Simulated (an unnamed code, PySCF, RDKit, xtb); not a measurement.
**Si2H3ClOF2: from the formula to a structure**

Only the formula Si2H3ClOF2 is given. Aim: find the structure of lowest free energy at 298.15 K, then its properties.

The funnel: GFN2-xTB relaxations, single points with a density functional, relaxations at r2SCAN-D4/def2-SVP, harmonic vibrations, and a last energy at a higher level. All values are calculated.

7 further runs of the same task are left out: 7 set aside as unsound or not needed.

## 1. Drawing up candidates

A program enumerates the bonding patterns with one Lewis structure each (two rings at most, one unusual centre or charged pair), with their diastereomers. O–O, O–halogen and N–halogen bonds and N–N–N chains are not drawn. That gives 18 candidates.

c020 F[SiH2][OH+][Si-](F)Cl; c157 O[Si@@H](F)[Si@H](F)Cl; c265 O[Si](F)(F)[SiH2]Cl; c312 F[Si](F)(Cl)O[SiH3]; c408 [OH2+][Si-](Cl)[SiH](F)F; c467 O[SiH2][Si](F)(F)Cl; c481 F[SiH-][OH+][Si@H](F)Cl; c484 O[Si-](F)(F)([SiH2+])Cl; c513 F[Si-](F)[OH+][SiH2]Cl; c528 O[Si@H](Cl)[SiH](F)F; c625 F[SiH](F)[OH+][SiH-]Cl; c631 [OH2+][SiH-][Si](F)(F)Cl; c643 F[Si](F)(Cl)[OH+][SiH2-]; c760 F[SiH](F)O[SiH2]Cl; c807 O[Si@](F)(Cl)[SiH2]F; c830 F[SiH2]O[Si@H](F)Cl; c841 [OH2+][Si-](F)[Si@H](F)Cl; c919 O[Si@H](F)[Si@H](F)Cl.

Candidates are built by distance geometry, with a force field where one applies, in up to four conformers (letters a to d). 13 starts with atoms placed at random are added, to find patterns that the rules miss.

## 2. First filter: tight binding

All 59 starts are relaxed the same way. One of them, c991 (atoms placed at random), in full:

start.xyz reads:

```xyz
9
c991
Cl    -0.369910    -0.319170     0.452200
F      1.376990    -0.609470    -0.528770
F      0.777160    -1.217840    -1.824950
O     -1.874560     0.680070    -0.101090
Si     1.611620     0.565550    -1.732040
Si    -1.861940    -0.957070    -0.777770
H      0.511110     0.215210    -0.143950
H      2.090860    -0.313760    -0.237070
H      0.331250    -1.642900    -0.171610
```

Started as:

```bash
$ xtb start.xyz --gfn 2 --opt
```

The program printed, cut to the lines that bear on the results:

```text
* xtb version 6.7.1
[...]
          :  # basis functions                  45          :
[...]
          :  # electrons                        38          :
[...]
          :  Hamiltonian                  GFN2-xTB          :
[...]
          :  net charge                          0          :
          :  unpaired electrons                  0          :
[...]
   *** convergence criteria satisfied after 30 iterations ***
[...]
   *** GEOMETRY OPTIMIZATION CONVERGED AFTER 72 ITERATIONS ***
[...]
   *** convergence criteria satisfied after 3 iterations ***
[...]
         ::                     SUMMARY                     ::
         :::::::::::::::::::::::::::::::::::::::::::::::::::::
         :: total energy             -23.118026271221 Eh    ::
         :: gradient norm              0.001166324811 Eh/a0 ::
         :: HOMO-LUMO gap              0.899043332481 eV    ::
         ::.................................................::
         :: SCC energy               -23.185052804705 Eh    ::
         :: -> isotropic ES            0.067539870207 Eh    ::
         :: -> anisotropic ES         -0.006025631546 Eh    ::
         :: -> anisotropic XC         -0.015273768304 Eh    ::
         :: -> dispersion             -0.006902460891 Eh    ::
         :: repulsion energy           0.067026533484 Eh    ::
         :: add. restraining           0.000000000000 Eh    ::
         :: total charge              -0.000000000755 e     ::
         :::::::::::::::::::::::::::::::::::::::::::::::::::::
[...]
        19        2.0000           -0.3043782              -8.2826 (HOMO)
        20                         -0.2713390              -7.3835 (LUMO)
[...]
          | TOTAL ENERGY              -23.118026271221 Eh   |
          | GRADIENT NORM               0.001166324811 Eh/α |
          | HOMO-LUMO GAP               0.899043332481 eV   |
           -------------------------------------------------
[...]
```

## 3. What the search left

59 of the 59 relaxations converged; 8 ended on a minimum already found. 51 distinct structures remain, the lowest 22 here:

```
label   start                 SMILES after     spin  energy (kcal/mol)           note
c760a   drawn           F[SiH](F)O[SiH2]Cl  singlet                0.0               
c760b   drawn           F[SiH](F)O[SiH2]Cl  singlet                0.0               
c830b   drawn          F[SiH2]O[Si@H](F)Cl  singlet                0.8               
c830a   drawn          F[SiH2]O[Si@H](F)Cl  singlet                0.9               
 c649  random          F[SiH2]O[Si@H](F)Cl  singlet                0.9               
 c545  random          F[SiH2]O[Si@H](F)Cl  singlet                1.1               
c312a   drawn          F[Si](F)(Cl)O[SiH3]  singlet               12.2               
c312b   drawn          F[Si](F)(Cl)O[SiH3]  singlet               12.3               
 c550  random         F[SiH](F)Cl.O=[SiH2]  singlet               40.5     fell apart
c528a   drawn         O[Si@H](Cl)[SiH](F)F  singlet               43.2               
c157a   drawn       O[Si@@H](F)[Si@H](F)Cl  singlet               43.5               
c919a   drawn        O[Si@H](F)[Si@H](F)Cl  singlet               43.6               
c265b   drawn          O[Si](F)(F)[SiH2]Cl  singlet               46.6               
c484c   drawn          O[Si](F)(F)[SiH2]Cl  singlet               46.7  bonds changed
c807a   drawn         O[Si@](F)(Cl)[SiH2]F  singlet               48.3               
c467a   drawn          O[SiH2][Si](F)(F)Cl  singlet               50.6               
c467b   drawn          O[SiH2][Si](F)(F)Cl  singlet               50.9               
c020c   drawn  [F][Si][Cl].[OH][SiH2][F] ‡  singlet               66.4     fell apart
 c439  random          Cl.O=[SiH][SiH](F)F  singlet               66.5     fell apart
c020b   drawn  [F][Si][Cl].[OH][SiH2][F] ‡  singlet               67.8     fell apart
c020a   drawn  [F][Si][Cl].[OH][SiH2][F] ‡  singlet               68.0     fell apart
c513a   drawn  [F][Si][F].[OH][SiH2][Cl] ‡  singlet               68.8     fell apart
```

‡ marks the bonded skeleton alone, with all bonds drawn single: no Lewis structure was assigned that passes a check against the bond lengths.

## 4. Screening with a density functional

A choice of the minima (the low ones first, few conformers of a pattern, up to a cap) and the lowest that fell apart get a single point at r2SCAN-D4/def2-SVP on the tight-binding geometry, and one at HF/STO-3G for comparison. The lowest singlets are also tried as triplets at the same geometry (label ending in t). Within 25 kcal/mol but not screened, among others: c649, c545. The first, c760a:

input.yaml reads:

```yaml
crystal:
  periodic: [false, false, false]
  atoms:
    - {symbol: Cl, position_ang: [1.608355, 3.400559, 1.912965]}
    - {symbol: F, position_ang: [-1.883074, -0.252925, 0.327171]}
    - {symbol: F, position_ang: [0.227803, -0.925739, -0.816254]}
    - {symbol: O, position_ang: [0.267018, 1.106706, 0.777488]}
    - {symbol: Si, position_ang: [-0.579781, 0.360617, -0.345843]}
    - {symbol: Si, position_ang: [1.119235, 1.479663, 2.112506]}
    - {symbol: H, position_ang: [-0.886573, 1.243492, -1.431081]}
    - {symbol: H, position_ang: [0.227957, 1.289173, 3.246112]}
    - {symbol: H, position_ang: [2.308804, 0.641985, 2.100066]}
basis:
  gaussian:
    orbitals: def2-SVP
hamiltonian:
  xc: {name: r2SCAN}
  dispersion: d4
scf:
  lower_state_search: "off"
output: {orbitals: {seedname: orbitals}}
```

Started as:

```bash
$ dft run input.yaml --threads 2 --pin off --max-ram 4350MiB --events-out events.jsonl --progress --plain --runs-dir runs
```

The program printed, cut to the lines that bear on the results:

```text
Warning: RAYON_NUM_THREADS=2 ignored (pool sized by the plan → 2); use --threads N
Functional definition: r2SCAN
  name "r2SCAN"
[...]
1200 factors; their error is unknown
[...]
mean field -35794.21552497 eV, -1315.4131583518 hartree, gradient 6.9e-6 eV, S^2 0.000000; 0 other end points of the search recorded, 0 dependent functions left out
reference -35794.21553446 eV, -1315.4131587005 hartree; 37, 37 occupied and 74, 74 virtual orbitals, 1200 factors
Total energy: -35794.27459054 eV, -1315.4153289714 hartree
Checks for a lower state left out: stability, starts, cluster_reference, orbital_swaps, neighbouring_geometries, increment
```

Run time: 2 s. Hardware: 2 threads of Intel Xeon Platinum 8259CL at 2.50GHz (Skylake/Cascade Lake), shared host; peak memory 0.16 GiB.

Relative energies in kcal/mol, each column from its lowest structure that stays in one piece:

```csv
label,SMILES,spin,GFN2-xTB,HF/STO-3G,r2SCAN-D4/def2-SVP
c760b,F[SiH](F)O[SiH2]Cl,singlet,0.0,0.1,0.0
c760a,F[SiH](F)O[SiH2]Cl,singlet,0.0,0.3,0.0
c830a,F[SiH2]O[Si@H](F)Cl,singlet,0.9,3.6,1.7
c830b,F[SiH2]O[Si@H](F)Cl,singlet,0.8,3.5,1.7
c312b,F[Si](F)(Cl)O[SiH3],singlet,12.3,0.0,2.0
c312a,F[Si](F)(Cl)O[SiH3],singlet,12.2,0.5,2.1
c550,F[SiH](F)Cl.O=[SiH2],singlet,40.5,106.7,74.5
c760bt,F[SiH](F)O[SiH2]Cl,triplet,–,–,170.2
c830at,F[SiH2]O[Si@H](F)Cl,triplet,–,–,183.9
```

(Part 1 of 3 ends here.)
